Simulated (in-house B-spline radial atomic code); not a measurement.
# Og¹⁰¹⁺: ionisation energy by several methods

Wanted: one ionisation energy, Og¹⁰¹⁺ to configuration [Ne] 3s2 3p4, up the ladder of functionals.

The numbers are computed with in-house B-spline radial atomic code version 1 (scalar-relativistic (X2C), several functionals, spin-polarised; spherical all-electron atom at the radial basis limit), except any that are marked as measured or tabulated.

**1. What is computed**

```
element       : oganesson (Z = 118)
charge        : +101
electrons     : 17
configuration : [Ne] 3s2 3p5
nucleus       : Fermi, rms radius 6.135 fm
```

Outer shells as boxes (Hund's rule):

[Ne] 3s2 3p5
```
[Ne] core
3s [↑↓]
3p [↑↓][↑↓][↑ ]
```

Where spins are not typed, each open shell is filled with up spins first.

The configuration is taken from the isoelectronic series, and need not be the lowest at this charge.

**2. BP86, a GGA**

Settings, as recorded:

```ini
Z = 118
electrons = 17.0
configuration = [Ne] 3s2 3p5
hamiltonian = x2c
method = b88,p86
spin_polarised = True
nucleus = fermi
rms_radius = 6.1351936736526005
mass_number = 295
atomic_mass = 295.216178
speed_of_light = 137.035999084
```

The program writes no log. Results of the run, from its result record (rounded, main fields):

```text
{
  "status": "converged",
  "scf [iteration, energy, orbital gradient]": [
    [1, -38754.7562472, 25.5],
    [2, -38825.4541472, 1.06],
    [3, -38825.6155329, 0.504],
    [4, -38825.6515809, 0.238],
    [5, -38825.6619073, 0.0127],
    [6, -38825.6619391, 7.07e-06],
    [7, -38825.6619391, 3.17e-08]
  ],
  "energy [hartree]": {"total": -38825.6619391, "kinetic": 66016.848318, "nuclear": -107240.03431, "coulomb": 2795.18385891, "xc": -397.659806242},
  "orbitals [hartree, bohr; first row names the columns]": [
    ["name", "occ", "eps", "<r>", "<r^2>", "<1/r>", "r_max"],
    ["1s up", 1.0, -8529.9962, 0.00772, 9.321e-05, 279.5, 0.0033356],
    ["1s down", 1.0, -8529.7226, 0.0077198, 9.3205e-05, 279.51, 0.0033355],
    ["2s up", 1.0, -2091.8642, 0.035496, 0.001571, 71.997, 0.030285],
    ["2s down", 1.0, -2091.6678, 0.035496, 0.001571, 71.99, 0.030287],
    ["2p up", 3.0, -1641.1066, 0.036969, 0.0017034, 36.055, 0.028013],
    ["2p down", 3.0, -1640.8411, 0.03697, 0.0017033, 36.052, 0.028018],
    ["3s up", 1.0, -812.26532, 0.092351, 0.0099305, 24.841, 0.087697],
    ["3s down", 1.0, -811.62838, 0.092356, 0.0099321, 24.843, 0.087691],
    ["3p up", 3.0, -686.14726, 0.10014, 0.011761, 15.133, 0.095139],
    ["3p down", 2.0, -685.51474, 0.10017, 0.011767, 15.13, 0.095143]
  ],
  "sum_r [bohr^k]": {"-1": 1044.665, "1": 0.9937234, "2": 0.09222756},
  "radius_at_0.001 [bohr]": 0.3456,
  "radius_enclosing [bohr]": {"0.5": 0.04401, "0.9": 0.1227, "0.99": 0.1784},
  "slater [hartree]": {
    "F0(3s up,3s up)": 9.8145,
    "F0(3s up,3s down)": 9.8143,
    "F0(3s up,3p up)": 9.3546,
    "G1(3s up,3p up)": 5.8058,
    "F0(3s up,3p down)": 9.3535,
    "F0(3s down,3s down)": 9.8141,
    "F0(3s down,3p up)": 9.3544,
    "F0(3s down,3p down)": 9.3534,
    "G1(3s down,3p down)": 5.8045,
    "F0(3p up,3p up)": 9.0178,
    "F2(3p up,3p up)": 4.3366,
    "F0(3p up,3p down)": 9.0168,
    "F2(3p up,3p down)": 4.3359,
    "F0(3p down,3p down)": 9.0159,
    "F2(3p down,3p down)": 4.3353
  },
  "ionisation_energy [hartree]": 689.596731
}
```

It took 0.11 s on 1 thread, shared host.

The run also solves the next ion with the same method; the record keeps the difference, ionisation_energy. radius_at_0.001 is where the density falls to 0.001 electrons per bohr³.

Radial density 4πr²n(r) and radial functions P(r) = rR(r):

| r (bohr) | 4πr²n | 3s down | 3p down |
| --- | --- | --- | --- |
| 0.000731 | 134.3 | 1.7743 | 0.0779 |
| 0.00101 | 162.8 | 1.9294 | 0.1147 |
| 0.00140 | 191.5 | 2.0501 | 0.1701 |
| 0.00194 | 216.0 | 2.1055 | 0.2531 |
| 0.00268 | 230.7 | 2.0554 | 0.3750 |
| 0.00371 | 230.0 | 1.8468 | 0.5542 |
| 0.00514 | 210.7 | 1.4196 | 0.8091 |
| 0.00711 | 179.1 | 0.7333 | 1.1501 |
| 0.00984 | 153.9 | -0.2040 | 1.5682 |
| 0.0136 | 160.3 | -1.2533 | 1.9937 |
| 0.0188 | 201.6 | -2.0945 | 2.2611 |
| 0.0261 | 231.8 | -2.2130 | 2.0745 |
| 0.0361 | 190.0 | -1.1379 | 1.1138 |
| 0.0499 | 108.6 | 0.9999 | -0.6544 |
| 0.0691 | 84.96 | 3.0872 | -2.5904 |
| 0.0956 | 89.23 | 3.5797 | -3.4410 |
| 0.132 | 44.76 | 2.3012 | -2.6069 |
| 0.183 | 6.969 | 0.7663 | -1.0772 |
| 0.253 | 0.2462 | 0.1131 | -0.2104 |
| 0.351 | 0.001100 | 0.0054 | -0.0145 |

On the record's full grid the radial density has clear maxima near r = 0.0032, 0.026, 0.081 bohr.

**3. OLYP, a GGA**

The settings differ from step 2 so:

```diff
@@ -4,3 +4,3 @@
 hamiltonian = x2c
-method = b88,p86
+method = optx,lyp
 spin_polarised = True
```

From the record:

```text
{
  "status": "converged",
  "iterations": 7,
  "energy [hartree]": {"total": -38824.1937298, "kinetic": 66011.0077216, "nuclear": -107234.236155, "coulomb": 2795.21855981, "xc": -396.183856041},
  "orbitals [hartree, bohr; first row names the columns]": [
    ["name", "occ", "eps", "<r>"],
    ["1s up", 1.0, -8527.7344, 0.0077218],
    ["1s down", 1.0, -8527.4374, 0.0077215],
    ["2s up", 1.0, -2092.1501, 0.035494],
    ["2s down", 1.0, -2091.9534, 0.035494],
    ["2p up", 3.0, -1641.5112, 0.036966],
    ["2p down", 3.0, -1641.2172, 0.036967],
    ["3s up", 1.0, -812.55071, 0.092347],
    ["3s down", 1.0, -811.84744, 0.092351],
    ["3p up", 3.0, -686.43565, 0.10013],
    ["3p down", 2.0, -685.73214, 0.10015]
  ],
  "sum_r [bohr^k]": {"-1": 1044.611, "1": 0.993602, "2": 0.0921965},
  "ionisation_energy [hartree]": 689.763075
}
```

It took 0.09 s on 1 thread, shared host.

**4. LDA (VWN5)**

The settings differ from step 3 so:

```diff
@@ -4,3 +4,3 @@
 hamiltonian = x2c
-method = optx,lyp
+method = lda,vwn
 spin_polarised = True
```

From the record:

```text
{
  "status": "converged",
  "iterations": 7,
  "energy [hartree]": {"total": -38788.3888071, "kinetic": 65871.451649, "nuclear": -107093.421138, "coulomb": 2793.56517186, "xc": -359.98449053},
  "orbitals [hartree, bohr; first row names the columns]": [
    ["name", "occ", "eps", "<r>"],
    ["1s up", 1.0, -8520.7939, 0.0077306],
    ["1s down", 1.0, -8520.4952, 0.0077303],
    ["2s up", 1.0, -2089.7255, 0.035535],
    ["2s down", 1.0, -2089.4873, 0.035534],
    ["2p up", 3.0, -1640.6252, 0.036983],
    ["2p down", 3.0, -1640.3233, 0.036983],
    ["3s up", 1.0, -811.57782, 0.092407],
    ["3s down", 1.0, -810.96951, 0.092411],
    ["3p up", 3.0, -685.88697, 0.10017],
    ["3p down", 2.0, -685.2818, 0.10018]
  ],
  "sum_r [bohr^k]": {"-1": 1042.958, "1": 0.9941073, "2": 0.09229321},
  "ionisation_energy [hartree]": 689.381289
}
```

Wall time 0.09 s (1 thread, shared host).

**5. Results**

| method | rung | total energy (hartree) | ΔSCF (eV) | −ε highest (eV) |
| --- | --- | --- | --- | --- |
| LDA (VWN5) | LDA | -38788.3888 | 18759.0 | 18647.5 (3p down) |
| BP86 | GGA | -38825.6619 | 18764.9 | 18653.8 (3p down) |
| OLYP | GGA | -38824.1937 | 18769.4 | 18659.7 (3p down) |

What this shows: For the ionisation energy the methods span 10.4 eV, from LDA (VWN5) (18759.0 eV) to OLYP (18769.4 eV), which is 0.055 % of the mean. No tabulated value is at hand. Relativistic terms that a run leaves out are large in so heavy an atom.

Members of this set that are not shown: 4 used exact exchange with fractional occupations of an open shell, which is unsound here.


| method | CPU time |
| --- | --- |
| LDA (VWN5) | 0.09 s |
| OLYP | 0.09 s |
| BP86* | 0.11 s |
